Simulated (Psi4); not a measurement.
# CAM-B3LYP/cc-pVDZ (sweep point 8) run of C2H8OSi (SMILES CC[SiH2]O)

What is the vertical ionisation energy of C2H8OSi at CAM-B3LYP/cc-pVDZ (sweep point 8)? The job is set up through a Python script.

The results are computed with Psi4 1.11.

2 further runs of the same task are left out: 2 set aside as unsound or not needed.

### Step 1. The system as given

C2H8OSi: 12 atoms, total charge 0, spin state singlet. As SMILES, `CC[SiH2]O`. The shape is that of a PBE0-D4/def2-TZVP optimisation. This is one conformer, not always the lowest.

Bond lengths: C1–C2 1.526 Å, C2–Si3 1.868 Å, Si3–O4 1.653 Å, C1–H5 1.094 Å, C1–H6 1.093 Å, C1–H7 1.093 Å, C2–H8 1.096 Å, C2–H9 1.097 Å, Si3–H10 1.494 Å, Si3–H11 1.484 Å, O4–H12 0.957 Å. Some angles: C1–C2–Si3 113.6°, C2–Si3–O4 112.4°, C1–C2–H8 110.5°, C1–C2–H9 110.5°, Si3–C2–H8 108.4°, Si3–C2–H9 107.5°, C2–C1–H5 111.5°, C2–C1–H6 111.3°, C2–C1–H7 111.8°, C2–Si3–H10 108.7°.

### Step 2. A single-point energy at CAM-B3LYP/cc-pVDZ (sweep point 8)

calc.py

```python
import psi4

psi4.set_memory('1600 MB')
psi4.set_num_threads(1)
psi4.core.set_output_file('psi4.out', False)

mol = psi4.geometry("""
C     -2.76277959    -0.59545270    -0.24642029
C     -0.36490611    -1.12476499     1.26725034
Si     2.54753979     0.26116015    -0.16742973
O      2.37727546     3.36881476    -0.43388112
H     -2.61670376    -1.32526493    -2.17469682
H     -3.13524461     1.43297932    -0.37548858
H     -4.42460475    -1.46510466     0.61756250
H     -0.55198900    -0.39854324     3.19684969
H     -0.05877048    -3.16680304     1.44979788
H      2.94003590    -0.89478532    -2.71270185
H      4.78214093    -0.23602679     1.45338836
H      1.41370411     4.03947856    -1.81016865
units bohr
symmetry c1
""")

psi4.set_options(dict(basis='cc-pVDZ', puream=True, scf_type='pk', dft_radial_points=99, dft_spherical_points=590))

e_tot, wfn = psi4.energy("CAM-B3LYP", return_wfn=True)
print(f'total energy {e_tot:.8f} hartree = {e_tot * 27.211386:.5f} eV')
```

On the command line:

```console
$ python calc.py
```

psi4.out:

```text
[...]
  Running in c1 symmetry.
[...]
  Nuclear repulsion =  176.424078339710434
[...]
  Multiplicity = 1
[...]
  Nalpha       = 21
  Nbeta        = 21
[...]
    Number of basis functions: 100
[...]
   @RKS iter   1:  -445.39561327751949   -3.81914e-01   8.16212e-03 DIIS/ADIIS
[...]
   @RKS iter   8:  -445.70499179419619   -7.42614e-08   7.50765e-07 DIIS
[...]
    Orbital Energies [Eh]
    ---------------------
    Doubly Occupied:
       1A    -66.222842     2A    -19.205129     3A    -10.257364
       4A    -10.243872     5A     -5.368339     6A     -3.728957
       7A     -3.726613     8A     -3.725813     9A     -1.076399
      10A     -0.841875    11A     -0.702140    12A     -0.620857
      13A     -0.534544    14A     -0.511809    15A     -0.483213
      16A     -0.450053    17A     -0.425143    18A     -0.415235
      19A     -0.407202    20A     -0.373315    21A     -0.339240
[...]
  @RKS Final Energy:  -445.70499179419619
   => Energetics <=
    Nuclear Repulsion Energy =            176.4240783397104337
    One-Electron Energy =                -962.9246710949248609
    Two-Electron Energy =                 372.8916725320599426
    DFT Exchange-Correlation Energy =     -32.0960715710416480
    Empirical Dispersion Energy =           0.0000000000000000
    VV10 Nonlocal Energy =                  0.0000000000000000
    Total Energy =                       -445.7049917941961894
[...]
 Multipole Moments:
 ------------------------------------------------------------------------------------
     Multipole            Electronic (a.u.)      Nuclear  (a.u.)        Total (a.u.)
 ------------------------------------------------------------------------------------
 L = 1.  Multiply by 2.5417464519 to convert [e a0] to [Debye]
 Dipole X            :          3.9111076           -4.4557490           -0.5446415
 Dipole Y            :          2.8771772           -3.0051931           -0.1280159
 Dipole Z            :         -0.0857223           -0.1933932           -0.2791156
 Magnitude           :                                                    0.6252423
[...]
```

On the terminal:

```text
total energy -445.70499179 hartree = -12128.25057 eV
```

Wall time 62 s (1 thread of Intel Xeon Platinum 8259CL at 2.50GHz (Skylake/Cascade Lake), shared host); peak memory 0.95 GiB.

### Step 3. The doublet cation at the same level

job.py

```python
import psi4

psi4.set_memory(1600000000)
psi4.set_num_threads(1)
psi4.set_output_file('c2h8osi.out', False)

mol = psi4.geometry("""
1 2
C     -2.76277959    -0.59545270    -0.24642029
C     -0.36490611    -1.12476499     1.26725034
Si     2.54753979     0.26116015    -0.16742973
O      2.37727546     3.36881476    -0.43388112
H     -2.61670376    -1.32526493    -2.17469682
H     -3.13524461     1.43297932    -0.37548858
H     -4.42460475    -1.46510466     0.61756250
H     -0.55198900    -0.39854324     3.19684969
H     -0.05877048    -3.16680304     1.44979788
H      2.94003590    -0.89478532    -2.71270185
H      4.78214093    -0.23602679     1.45338836
H      1.41370411     4.03947856    -1.81016865
units au
symmetry c1
""")

psi4.set_options({
    'basis': 'cc-pVDZ',
    'reference': 'uks',
    'puream': True,
    'scf_type': 'pk',
    'dft_radial_points': 99,
    'dft_spherical_points': 590,
    'maxiter': 100,
})

result = psi4.energy("cam-b3lyp", molecule=mol)
print(f'cam-b3lyp energy: {result:.10f} Eh')
```

On the command line:

```console
$ python job.py
```

c2h8osi.out:

```text
[...]
  Running in c1 symmetry.
[...]
  Nuclear repulsion =  176.424078339710434
[...]
  Multiplicity = 2
[...]
  Nalpha       = 21
  Nbeta        = 20
[...]
    Number of basis functions: 100
[...]
   @UKS iter   1:  -445.00007457107807    1.36251e-02   7.73397e-03 DIIS/ADIIS
[...]
   @UKS iter  16:  -445.33053309978459   -3.09581e-08   5.36202e-07 DIIS
[...]
   @S^2 Observed:                7.579843660E-01
[...]
    Orbital Energies [Eh]
    ---------------------
    Alpha Occupied:
       1A    -66.474412     2A    -19.474952     3A    -10.520280
       4A    -10.468037     5A     -5.620409     6A     -3.981865
       7A     -3.979588     8A     -3.976239     9A     -1.335200
      10A     -1.086973    11A     -0.938555    12A     -0.863550
      13A     -0.779250    14A     -0.747920    15A     -0.714983
      16A     -0.687703    17A     -0.672359    18A     -0.651247
      19A     -0.632494    20A     -0.606257    21A     -0.605087
    Alpha Virtual:
      22A     -0.135487    23A     -0.095022    24A     -0.071584
      25A     -0.054249    26A     -0.045271    27A     -0.033111
[...]
  @UKS Final Energy:  -445.33053309978459
   => Energetics <=
    Nuclear Repulsion Energy =            176.4240783397104337
    One-Electron Energy =                -952.8364262952123909
    Two-Electron Energy =                 362.9539071694990753
    DFT Exchange-Correlation Energy =     -31.8720923137817884
    Empirical Dispersion Energy =           0.0000000000000000
    VV10 Nonlocal Energy =                  0.0000000000000000
    Total Energy =                       -445.3305330997845886
[...]
 Multipole Moments:
 ------------------------------------------------------------------------------------
     Multipole            Electronic (a.u.)      Nuclear  (a.u.)        Total (a.u.)
 ------------------------------------------------------------------------------------
 L = 1.  Multiply by 2.5417464519 to convert [e a0] to [Debye]
 Dipole X            :          3.7716600           -4.4557490           -0.6840891
 Dipole Y            :          2.4398503           -3.0051931           -0.5653428
 Dipole Z            :          0.0227490           -0.1933932           -0.1706443
 Magnitude           :                                                    0.9037200
[...]
```

Standard output:

```text
cam-b3lyp energy: -445.3305330998 Eh
```

Run time: 2.1 min. Hardware: 1 thread of Intel Xeon Platinum 8259CL at 2.50GHz (Skylake/Cascade Lake), shared host; peak memory 0.95 GiB.

### Step 4. Results

Level: CAM-B3LYP/cc-pVDZ (sweep point 8).

| quantity | value |
| --- | --- |
| singlet C2H8OSi: total energy | -445.70499 Eh |
| singlet C2H8OSi: dipole moment | 1.59 D |
| singlet C2H8OSi: HOMO energy | -9.23 eV |
| singlet C2H8OSi: LUMO energy | 1.95 eV |
| singlet C2H8OSi: HOMO–LUMO gap | 11.18 eV |
| doublet cation: total energy | -445.33053 Eh |
| doublet cation: HOMO energy (highest over α and β) | -16.05 eV |
| doublet cation: LUMO energy (lowest over α and β) | -11.15 eV |
| doublet cation: ⟨S²⟩ | 0.758 |
| vertical ionisation energy (to the doublet cation) | 10.190 eV |

The vertical ionisation energy comes to 10.19 eV (983 kJ/mol). The negative HOMO energy of the first species, 9.23 eV, lies 0.96 eV below that difference.
